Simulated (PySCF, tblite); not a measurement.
# C₅H₆GeO₂: geometry, infrared bands and NMR shifts

Wanted: the infrared bands and NMR shifts of C₅H₆GeO₂ (`[CH3][GeH]1[C](=O)C=C[C]1=O`), by calculation.

The runs use tblite 0.8.0 and PySCF 2.14.0, with density-fitted response routines of our own; the level of theory stands in each step. All values are computed, except where a source is named. Atoms are numbered from 0 throughout.

**1. The starting structure**

14 atoms, charge 0, multiplicity 1; geometry from: force field or distance geometry start.

Bonds of the start (Å): C0–Ge1 1.92, Ge1–C2 1.93, C2–O3 1.25, C2–C4 1.45, C4–C5 1.27, C5–C6 1.44, C6–O7 1.26, C6–Ge1 1.93, C0–H8 1.13, C0–H9 1.09, C0–H10 1.10, Ge1–H11 1.52, C4–H12 1.13, C5–H13 1.12.

**2. Geometry optimisation with GFN2-xTB**

The job: settings as JSON, then the geometry in Å.

```
{"job": {"kind": "relax", "xc": "GFN2-xTB", "basis": "xTB"}, "charge": 0, "multiplicity": 1}
C      2.237800     0.177800     0.172100
Ge     0.589600    -0.734000    -0.219900
C     -0.530000     0.387900    -1.317100
O     -0.248800     0.887200    -2.424900
C     -1.774500     0.526100    -0.581100
C     -1.859600     0.073500     0.605000
C     -0.708500    -0.563500     1.200900
O     -0.576000    -0.931100     2.395200
H      2.007500     1.027800     0.873900
H      2.629800     0.631700    -0.740400
H      2.974100    -0.517100     0.611300
H      0.707500    -2.164000    -0.726200
H     -2.652200     1.033900    -1.073400
H     -2.797400     0.163500     1.202500
```

The run is started by

```
> OMP_NUM_THREADS=1 python probes_run.py task.json out
```

The driver reads the jobs from task.json and runs them one after another.

The log of the run:

```text
step      E/eV     max force
  0    -645.15681    5.602
  1    -645.25545    4.473
  2    -645.59140    1.284
  3    -645.61776    1.486
  4    -645.64606    0.348
  5    -645.66757    0.329
  6    -645.69496    0.614
  7    -645.70862    0.445
  8    -645.71793    0.288
  9    -645.72305    0.285
 10    -645.72698    0.261
 11    -645.72990    0.161
 12    -645.73181    0.116
 13    -645.73334    0.113
 14    -645.73467    0.120
 15    -645.73594    0.147
 16    -645.73730    0.128
 17    -645.73858    0.116
 18    -645.73971    0.122
 19    -645.74091    0.115
 20    -645.74248    0.135
 21    -645.74442    0.135
 22    -645.74619    0.119
 23    -645.74739    0.090
 24    -645.74832    0.091
 25    -645.74928    0.085
 26    -645.75014    0.087
 27    -645.75077    0.080
 28    -645.75126    0.076
 29    -645.75192    0.073
 30    -645.75304    0.123
 31    -645.75455    0.131
 32    -645.75579    0.079
 33    -645.75646    0.059
 34    -645.75695    0.065
 35    -645.75750    0.075
 36    -645.75813    0.076
 37    -645.75865    0.057
 38    -645.75898    0.050
 39    -645.75925    0.044
 40    -645.75957    0.050
 41    -645.75993    0.041
 42    -645.76021    0.041
 43    -645.76044    0.048
 44    -645.76078    0.048
 45    -645.76150    0.088
 46    -645.76304    0.142
 47    -645.76559    0.195
 48    -645.76915    0.221
 49    -645.77539    0.213
 50    -645.78162    0.227
 51    -645.78874    0.359
 52    -645.77435    1.138
 53    -645.79460    0.348
 54    -645.78889    0.591
 55    -645.80211    0.131
 56    -645.80566    0.368
 57    -645.80905    0.382
 58    -645.81190    0.116
 59    -645.81313    0.108
 60    -645.81456    0.066
 61    -645.81553    0.085
 62    -645.81641    0.144
 63    -645.81743    0.205
 64    -645.81850    0.102
 65    -645.81947    0.183
 66    -645.82017    0.100
 67    -645.82079    0.063
 68    -645.82110    0.072
 69    -645.82158    0.042
 70    -645.82181    0.034
 71    -645.82193    0.029
 72    -645.82201    0.035
 73    -645.82211    0.032
 74    -645.82223    0.030
 75    -645.82237    0.029
 76    -645.82249    0.030
 77    -645.82257    0.031
 78    -645.82264    0.027
 79    -645.82273    0.027
 80    -645.82285    0.032
 81    -645.82298    0.030
 82    -645.82311    0.033
 83    -645.82325    0.040
 84    -645.82343    0.042
 85    -645.82366    0.040
 86    -645.82386    0.043
 87    -645.82398    0.032
 88    -645.82405    0.024
 89    -645.82411    0.021
 90    -645.82415    0.016
 91    -645.82419    0.016
 92    -645.82423    0.016
 93    -645.82427    0.016
 94    -645.82432    0.021
 95    -645.82436    0.021
 96    -645.82438    0.014
 97    -645.82440    0.010
 98    -645.82442    0.010
```

Relaxation path: (not every step is listed)

```csv
step,energy from step 0 (eV),largest force (eV/Å)
0,0.0000,5.6020
1,-0.0986,4.4731
2,-0.4346,1.2844
3,-0.4610,1.4863
4,-0.4893,0.3476
5,-0.5108,0.3295
6,-0.5382,0.6135
7,-0.5518,0.4451
8,-0.5611,0.2882
16,-0.5805,0.1277
24,-0.5915,0.0907
32,-0.5990,0.0794
40,-0.6028,0.0503
48,-0.6123,0.2215
56,-0.6489,0.3683
64,-0.6617,0.1018
72,-0.6652,0.0348
80,-0.6660,0.0320
88,-0.6672,0.0244
93,-0.6675,0.0164
94,-0.6675,0.0214
95,-0.6676,0.0210
96,-0.6676,0.0142
97,-0.6676,0.0102
98,-0.6676,0.0096
```

Close pairs (by a distance rule), those that changed most:

```csv
bond,before (Å),after (Å),change (Å)
Ge1–C2,1.928,2.039,+0.111
Ge1–C6,1.932,2.039,+0.107
C4–C5,1.272,1.347,+0.075
C0–Ge1,1.924,1.984,+0.060
C6–O7,1.257,1.203,-0.053
C4–H12,1.127,1.081,-0.046
C2–O3,1.247,1.203,-0.044
C0–H8,1.126,1.087,-0.039
```

The final coordinates are the input of the step that follows.

**3. Harmonic vibrations with GFN2-xTB**

The job: settings as JSON, then the geometry in Å.

```
{"job": {"kind": "ir", "xc": "GFN2-xTB", "basis": "xTB"}, "charge": 0, "multiplicity": 1}
C      2.510849     0.025456     0.131404
Ge     0.622393    -0.496650    -0.180251
C     -0.665218     0.718254    -1.191261
O     -0.375489     1.608567    -1.947183
C     -1.978485     0.358192    -0.678558
C     -2.038493    -0.157795     0.564330
C     -0.783932    -0.312453     1.285173
O     -0.585398    -0.232014     2.469285
H      2.549422     1.050749     0.491525
H      3.082905    -0.044889    -0.790209
H      2.960999    -0.625378     0.876805
H      0.503530    -1.893724    -0.769712
H     -2.844937     0.484874    -1.312657
H     -2.958825    -0.483663     1.029143
```

The log of the run:

```text
mode    cm-1     km/mol
  1      46.0      0.02
  2      65.1      8.81
  3      86.1      0.28
  4      97.5      4.10
  5     244.6      5.99
  6     261.7      7.31
  7     312.1      7.66
  8     315.5      5.50
  9     421.8      7.41
 10     434.6      4.29
 11     501.2     41.88
 12     518.6      7.17
 13     561.5     19.03
 14     604.7     27.23
 15     621.1     79.38
 16     688.4      0.02
 17     752.2     39.27
 18     795.5      3.36
 19     811.5    186.75
 20     886.2     22.99
 21     932.5     12.88
 22    1024.1      9.72
 23    1099.3      0.83
 24    1276.1      0.86
 25    1292.7      2.65
 26    1427.4      1.08
 27    1427.8      1.52
 28    1557.6     21.53
 29    1730.7    889.12
 30    1752.8    160.90
 31    1856.3    399.19
 32    3009.0      1.08
 33    3014.6     10.43
 34    3015.6     10.12
 35    3053.7      2.01
 36    3066.4     10.63
```

The strongest bands and the atoms that carry them (share of the mass-weighted mode):

```csv
cm⁻¹,km/mol,atoms
501,41.9,"C6 29 %, C2 28 %, H11 20 %"
605,27.2,"C2 26 %, C6 26 %, H11 22 %"
621,79.4,"H11 50 %, H8 11 %"
752,39.3,"H10 39 %, H9 36 %, C0 16 %"
812,186.8,"H8 27 %, H11 14 %, C0 12 %, H9 12 %"
1731,889.1,"C2 31 %, C6 30 %, O3 19 %, O7 19 %"
1753,160.9,"C6 31 %, C2 30 %, O7 19 %, O3 19 %"
1856,399.2,H11 98 %
```

**4. Nuclear shieldings: PBE0/pcSseg-1**

The job, as its differences from that of step 3:

```diff
@@ -1,2 +1,2 @@
-{"job": {"kind": "ir", "xc": "GFN2-xTB", "basis": "xTB"}, "charge": 0, "multiplicity": 1}
+{"job": {"kind": "nmr", "xc": "PBE0", "basis": "pcSseg-1"}, "charge": 0, "multiplicity": 1}
 C      2.510849     0.025456     0.131404
```

Method: GIAO PBE0/pcSseg-1 NMR shielding, non-relativistic, gas phase.

The log of the run:

```text
coarse grid: 58512 points
cycle   1  E = -2420.3592030181  dE =  6.715e-01  |g| = 1.361e+00  |ddm| = 3.752e+00
cycle   2  E = -2419.0246901021  dE =  1.335e+00  |g| = 2.887e+00  |ddm| = 3.927e+00
cycle   3  E = -2420.6029497188  dE = -1.578e+00  |g| = 4.185e-01  |ddm| = 3.352e+00
cycle   4  E = -2420.6316304281  dE = -2.868e-02  |g| = 1.517e-01  |ddm| = 4.439e-01
cycle   5  E = -2420.6349334852  dE = -3.303e-03  |g| = 3.031e-02  |ddm| = 1.371e-01
cycle   6  E = -2420.6351523047  dE = -2.188e-04  |g| = 7.470e-03  |ddm| = 4.568e-02
cycle   7  E = -2420.6351628946  dE = -1.059e-05  |g| = 2.587e-03  |ddm| = 7.626e-03
cycle   8  E = -2420.6351644286  dE = -1.534e-06  |g| = 7.424e-04  |ddm| = 3.280e-03
final grid: 123728 points
cycle   9  E = -2420.6351992606  dE =  2.535e-07  |g| = 1.417e-03  |ddm| = 2.450e-03
cycle  10  E = -2420.6351977300  dE =  1.531e-06  |g| = 3.125e-03  |ddm| = 3.600e-03
cycle  11  E = -2420.6351996763  dE = -1.946e-06  |g| = 2.041e-04  |ddm| = 2.539e-03
cycle  12  E = -2420.6351996851  dE = -8.781e-09  |g| = 2.369e-05  |ddm| = 1.935e-04
cycle  13  E = -2420.6351996853  dE = -1.592e-10  |g| = 1.438e-05  |ddm| = 4.225e-05
converged SCF energy = -2420.6351996853

GIAO shielding tensors (ppm)
atom      isotropic    diamagn.    paramagn.     s11        s22        s33       span
  0 C      190.777     251.384     -60.607    185.016    191.447    195.868     10.852
  1 Ge    1440.568    2756.696   -1316.128   1239.262   1493.811   1588.631    349.369
  2 C      -51.591     251.967    -303.557   -148.343    -81.843     75.414    223.758
  3 O     -481.451     399.419    -880.869  -1427.432   -407.054    390.134   1817.566
  4 C       44.442     258.788    -214.345    -69.971     66.410    136.889    206.860
  5 C       44.511     258.772    -214.260    -69.884     66.626    136.792    206.676
  6 C      -51.477     251.968    -303.444   -148.039    -81.828     75.438    223.477
  7 O     -482.181     399.442    -881.623  -1428.396   -407.101    388.952   1817.348
  8 H       30.881      30.565       0.316     26.329     28.079     38.235     11.906
  9 H       31.073      29.019       2.055     25.876     28.068     39.275     13.399
 10 H       31.033      29.119       1.914     25.714     28.176     39.211     13.497
 11 H       26.509      29.208      -2.699     20.385     22.352     36.791     16.406
 12 H       24.922      29.423      -4.501     22.255     24.651     27.861      5.606
 13 H       24.918      29.425      -4.507     22.256     24.638     27.861      5.606
```

It took 63 s on 1 thread of Arm Neoverse N1, shared host; peak memory 0.88 GiB.

The references, computed at this level on geometries of the same kind, shield at (ppm): ¹H TMS 31.72, ¹³C TMS 186.9, ¹⁷O H2O 336.1, ⁷³Ge GeMe4 1331. Their shielding less the atom's gives the shift. The references are single molecules in the gas phase, so shifts against H2O, NH3, PH3, H3PO4 or CFCl3 are not on the usual liquid scales and can be off by tens of ppm. Atoms listed in one row are averaged.

```csv
atoms,environment,σ (ppm),δ (ppm)
"C2, C6",carbonyl carbon,-51.5,238.5
"C4, C5",β carbon of a C=C–C=O unit,44.5,142.4
C0,methyl carbon bonded to Ge,190.8,-3.9
"H12, H13",hydrogen on a β carbon of a C=C–C=O unit,24.92,6.80
H11,"hydrogen on a germanium bonded to 3 C, in a 5-membered ring",26.51,5.21
"H8, H9, H10",hydrogen on a methyl carbon bonded to Ge,31.00,0.72
Ge1,"germanium bonded to 3 C, H, in a 5-membered ring",1441,-110
"O3, O7",carbonyl oxygen,-481.8,817.9
```

Charges from the same density, by scheme (e):

```csv
atoms,Mulliken,IAO,Hirshfeld,ESP fit
C0,-0.55,-0.66,-0.19,-0.40
Ge1,0.55,0.60,0.33,0.26
"C2, C6",0.04,0.17,0.07,0.43
"O3, O7",-0.33,-0.37,-0.23,-0.43
"C4, C5",-0.07,-0.16,-0.03,-0.25
```

Mayer bond orders: C0–Ge1 1.03, Ge1–C2 0.80, C2–O3 1.93, C2–C4 0.96, C4–C5 1.72, C5–C6 0.96, C6–O7 1.93, C6–Ge1 0.80.

Ring of atoms Ge1, C2, C4, C5, C6: NICS(0) 5.9, NICS(1) -2.2, NICS(1)zz -3.4 ppm (means of both faces).

The two faces differ (NICS(1)zz -6.6 and -0.1 ppm).

**5. Summary of results**

| quantity | value |
| --- | --- |
| strongest single infrared mode (GFN2-xTB) | 1731 cm⁻¹, 889 km/mol |
| zero-point energy (GFN2-xTB) | 56.6 kcal/mol |
| ¹³C shifts against TMS (PBE0/pcSseg-1, means over atoms taken as alike) | 238.5, 142.4, -3.9 ppm |
| ¹H shifts against TMS (PBE0/pcSseg-1, means over atoms taken as alike) | 6.80, 5.21, 0.72 ppm |
| ⁷³Ge shifts against GeMe4 (PBE0/pcSseg-1) | -110 ppm |
| ¹⁷O shifts against H2O (PBE0/pcSseg-1, means over atoms taken as alike) | 817.9 ppm |

**Reading.** Relaxing lowered the energy by 0.668 eV in 98 steps; the close pair that moved most is Ge1–C2, from 1.928 to 2.039 Å. No mode is imaginary among the 36: a minimum at this level. The strongest single mode, at 1731 cm⁻¹, is carried by C2, C6, O3, O7. Unscaled tight-binding wavenumbers are off by several per cent, some by more. Its intensities can rank the bands wrongly. The most deshielded hydrogen is H12, H13 (mean) (hydrogen on a β carbon of a C=C–C=O unit), at 6.80 ppm: olefinic region. At PBE0/pcSseg-1: The largest span, 1817 ppm, is at O3, O7, where the paramagnetic term is -881 ppm. Spin-orbit coupling is left out, which matters for shieldings and couplings at and beside the heavy atoms.
